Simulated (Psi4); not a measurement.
**CH3Cl3Si (methyltrichlorosilane): PBE0/cc-pVDZ**

Aim: the vertical ionisation energy of CH3Cl3Si (methyltrichlorosilane) at PBE0/cc-pVDZ, from 2 runs. 

The results are computed with Psi4 1.11.

3 further runs of the same task are left out: 1 that didn't finish, 2 set aside as unsound or not needed.

### 1 Starting point

The species is CH3Cl3Si (8 atoms), meant as a singlet with charge 0. As SMILES, `C[Si](Cl)(Cl)Cl`. The shape is that of a PBE0-D4/def2-TZVP optimisation.

Bond lengths: C1–Si2 1.841 Å, Si2–Cl3 2.039 Å, Si2–Cl4 2.039 Å, Si2–Cl5 2.039 Å, C1–H6 1.092 Å, C1–H7 1.092 Å, C1–H8 1.092 Å. Some angles: C1–Si2–Cl3 110.7°, C1–Si2–Cl4 110.7°, C1–Si2–Cl5 110.6°, Cl3–Si2–Cl4 108.3°, Cl3–Si2–Cl5 108.3°, Cl4–Si2–Cl5 108.3°, Si2–C1–H6 110.0°, Si2–C1–H7 110.0°, Si2–C1–H8 110.0°, H6–C1–H7 109.0°.

### 2 A single-point energy at PBE0/cc-pVDZ

The input, run_ase.py:

```python
import numpy as np
from ase.calculators.psi4 import Psi4
from ase import Atoms

a = Atoms(['C', 'Si', 'Cl', 'Cl', 'Cl', 'H', 'H', 'H'], positions=[
    [-0.728900, -0.279600, 0.686100],
    [0.568900, 0.197900, -0.528700],
    [2.360400, -0.640000, -0.033600],
    [0.065900, -0.429500, -2.402200],
    [0.801200, 2.223000, -0.573800],
    [-0.844500, -1.365200, 0.700800],
    [-0.448300, 0.061100, 1.684800],
    [-1.682600, 0.175200, 0.410800],
])
calc = Psi4(atoms=a, method='pbe0', basis='cc-pVDZ', memory='1600MB', num_threads=1, charge=0, multiplicity=1, label='calc', reference='rks')
calc.psi4.set_options({'puream': True, 'e_convergence': 1e-09, 'd_convergence': 1e-08, 'scf_type': 'pk', 'dft_radial_points': 99, 'dft_spherical_points': 590})
a.calc = calc

print(f'energy: {a.get_potential_energy():.6f} eV')
```

On the command line:

```
python run_ase.py
```

calc.dat:

```text
[...]
  Running in c1 symmetry.
[...]
  Nuclear repulsion =  440.297333645516005
[...]
  Multiplicity = 1
[...]
  Nalpha       = 37
  Nbeta        = 37
[...]
    Number of basis functions: 101
[...]
   @RKS iter   1: -1709.36733216526727    1.22355e-01   6.08852e-03 DIIS/ADIIS
[...]
   @RKS iter  10: -1709.56388284728678   -3.86535e-12   4.92363e-09 DIIS
[...]
    Orbital Energies [Eh]
    ---------------------
    Doubly Occupied:
       1A   -101.723453     2A   -101.723450     3A   -101.723438
       4A    -66.376535     5A    -10.250773     6A     -9.541783
       7A     -9.541749     8A     -9.541737     9A     -7.273954
      10A     -7.273949    11A     -7.273936    12A     -7.267771
      13A     -7.267768    14A     -7.267755    15A     -7.267690
      16A     -7.267687    17A     -7.267673    18A     -5.437576
      19A     -3.772857    20A     -3.772856    21A     -3.769259
      22A     -0.895040    23A     -0.854437    24A     -0.854422
      25A     -0.751798    26A     -0.547714    27A     -0.464415
      28A     -0.464413    29A     -0.424660    30A     -0.424655
      31A     -0.423373    32A     -0.370510    33A     -0.370506
      34A     -0.345606    35A     -0.345599    36A     -0.341273
[...]
  @RKS Final Energy: -1709.56388284728678
   => Energetics <=
    Nuclear Repulsion Energy =            440.2973336455160052
    One-Electron Energy =               -3238.3801690235222850
    Two-Electron Energy =                1172.9287221205333935
    DFT Exchange-Correlation Energy =     -84.4097695898139619
    Empirical Dispersion Energy =           0.0000000000000000
    VV10 Nonlocal Energy =                  0.0000000000000000
    Total Energy =                      -1709.5638828472867772
[...]
 Multipole Moments:
 ------------------------------------------------------------------------------------
     Multipole            Electronic (a.u.)      Nuclear  (a.u.)        Total (a.u.)
 ------------------------------------------------------------------------------------
 L = 1.  Multiply by 2.5417464519 to convert [e a0] to [Debye]
 Dipole X            :          5.1909833           -5.8010641           -0.6100808
 Dipole Y            :          1.9098212           -2.1345418           -0.2247206
 Dipole Z            :         -4.8589083            5.4298757            0.5709675
 Magnitude           :                                                    0.8652756
[...]
```

On the terminal:

```text
energy: -46519.602749 eV
```

Run time: 34 s. Hardware: 1 thread of Intel Xeon 6975P-C (Granite Rapids), shared host; peak memory 0.83 GiB.

### 3 The doublet cation: energy and gradient at UPBE0/cc-pVDZ

The input, ch3cl3si.xyz:

```xyz
8
CH3Cl3Si
C     -0.728900    -0.279600     0.686100
Si     0.568900     0.197900    -0.528700
Cl     2.360400    -0.640000    -0.033600
Cl     0.065900    -0.429500    -2.402200
Cl     0.801200     2.223000    -0.573800
H     -0.844500    -1.365200     0.700800
H     -0.448300     0.061100     1.684800
H     -1.682600     0.175200     0.410800
```

The input, run.py:

```python
import psi4

psi4.set_memory('1600 MB')
psi4.set_num_threads(1)
psi4.core.set_output_file('ch3cl3si.out', False)

with open('ch3cl3si.xyz') as f:
    atoms = ''.join(f.readlines()[2:])
mol = psi4.geometry('1 2\n' + atoms + 'symmetry c1')

psi4.set_options({
    'basis': 'cc-pVDZ',
    'reference': 'uks',
    'puream': True,
    'e_convergence': 1e-09,
    'd_convergence': 1e-08,
    'scf_type': 'pk',
    'dft_radial_points': 99,
    'dft_spherical_points': 590,
    'maxiter': 200,
})

E, wfn = psi4.gradient("PBE0", return_wfn=True)
psi4.oeprop(wfn, "QUADRUPOLE", "WIBERG_LOWDIN_INDICES", "DIPOLE")
print('gradient / Eh bohr^-1')
print(E.np.round(6))
print(f'energy = {wfn.energy():.10f} Eh')
for k, v in sorted(psi4.core.scalar_variables().items()):
    print(f'{k:45s} {v:18.10f}')
```

On the command line:

```
python run.py
```

ch3cl3si.out (excerpt; [...] marks lines left out):

```text
[...]
  Running in c1 symmetry.
[...]
  Nuclear repulsion =  440.297333645516005
[...]
  Multiplicity = 2
[...]
  Nalpha       = 37
  Nbeta        = 36
[...]
    Number of basis functions: 101
[...]
   @UKS iter   1: -1708.97343485541683    5.16252e-01   5.78701e-03 DIIS/ADIIS
[...]
   @UKS iter  14: -1709.15295248426423   -1.88720e-11   9.41127e-09 DIIS
[...]
   @S^2 Observed:                7.553751140E-01
[...]
  @UKS Final Energy: -1709.15295248426423
   => Energetics <=
    Nuclear Repulsion Energy =            440.2973336455160052
    One-Electron Energy =               -3221.8341542020816632
    Two-Electron Energy =                1156.5114905834252568
    DFT Exchange-Correlation Energy =     -84.1276225111239455
    Empirical Dispersion Energy =           0.0000000000000000
    VV10 Nonlocal Energy =                  0.0000000000000000
    Total Energy =                      -1709.1529524842642331
[...]
  -Total Gradient:
     Atom            X                  Y                   Z
    ------   -----------------  -----------------  -----------------
       1       -0.004871044134    -0.001817191491     0.004554861458
       2        0.025111503166     0.009225080249    -0.023515870915
       3       -0.014576891832     0.002134899384     0.002764897430
       4       -0.003078880837     0.001082046773     0.014630936045
       5       -0.006763635045    -0.012185130907     0.005471161850
       6        0.000511349926     0.006445780603     0.000076324507
       7       -0.001853491001    -0.002098522441    -0.005789019411
       8        0.005524155362    -0.002784721148     0.001809976225
[...]
 Multipole Moments:
 ------------------------------------------------------------------------------------
     Multipole            Electronic (a.u.)      Nuclear  (a.u.)        Total (a.u.)
[...]
```

On the terminal:

```text
gradient / Eh bohr^-1
[[-4.8710e-03 -1.8170e-03  4.5550e-03]
 [ 2.5112e-02  9.2250e-03 -2.3516e-02]
 [-1.4577e-02  2.1350e-03  2.7650e-03]
 [-3.0790e-03  1.0820e-03  1.4631e-02]
 [-6.7640e-03 -1.2185e-02  5.4710e-03]
 [ 5.1100e-04  6.4460e-03  7.6000e-05]
 [-1.8530e-03 -2.0990e-03 -5.7890e-03]
 [ 5.5240e-03 -2.7850e-03  1.8100e-03]]
energy = -1709.1529524843 Eh
CURRENT ENERGY                                  -1709.1529524843
CURRENT REFERENCE ENERGY                        -1709.1529524843
DD SOLVATION ENERGY                                 0.0000000000
DFT FUNCTIONAL TOTAL ENERGY                     -1709.1529524843
DFT TOTAL ENERGY                                -1709.1529524843
DFT VV10 ENERGY                                     0.0000000000
DFT XC ENERGY                                     -84.1276225111
GRID ELECTRONS ALPHA                               36.9999998733
GRID ELECTRONS BETA                                35.9999999335
GRID ELECTRONS TOTAL                               72.9999998068
NUCLEAR REPULSION ENERGY                          440.2973336455
ONE-ELECTRON ENERGY                             -3221.8341542021
PCM POLARIZATION ENERGY                             0.0000000000
PE ENERGY                                           0.0000000000
SCF ITERATION ENERGY                            -1709.1529524843
SCF ITERATIONS                                     14.0000000000
SCF TOTAL ENERGY                                -1709.1529524843
TWO-ELECTRON ENERGY                              1156.5114905834
XC GRID RADIAL POINTS                              99.0000000000
XC GRID SPHERICAL POINTS                          590.0000000000
XC GRID TOTAL POINTS                           434581.0000000000
```

It took 99 s on 1 thread of Intel Xeon 6975P-C (Granite Rapids), shared host; peak memory 0.79 GiB.

### 4 What came out

Level: PBE0/cc-pVDZ.

| quantity | value |
| --- | --- |
| singlet CH3Cl3Si: total energy | -1709.56388 Eh |
| singlet CH3Cl3Si: dipole moment | 2.20 D |
| singlet CH3Cl3Si: HOMO energy | -9.09 eV |
| singlet CH3Cl3Si: LUMO energy | 0.42 eV |
| singlet CH3Cl3Si: HOMO–LUMO gap | 9.51 eV |
| doublet cation: total energy | -1709.15295 Eh |
| doublet cation: HOMO energy (highest over α and β) | -14.65 eV |
| doublet cation: LUMO energy (lowest over α and β) | -13.27 eV |
| doublet cation: ⟨S²⟩ | 0.755 |
| doublet cation: largest force on an atom | 1.832 eV/Å |
| vertical ionisation energy (to the doublet cation) | 11.182 eV |

The vertical ionisation energy comes to 11.18 eV (1079 kJ/mol). −ε(HOMO) before ionisation, 9.09 eV, is 2.09 eV below this ionisation energy.
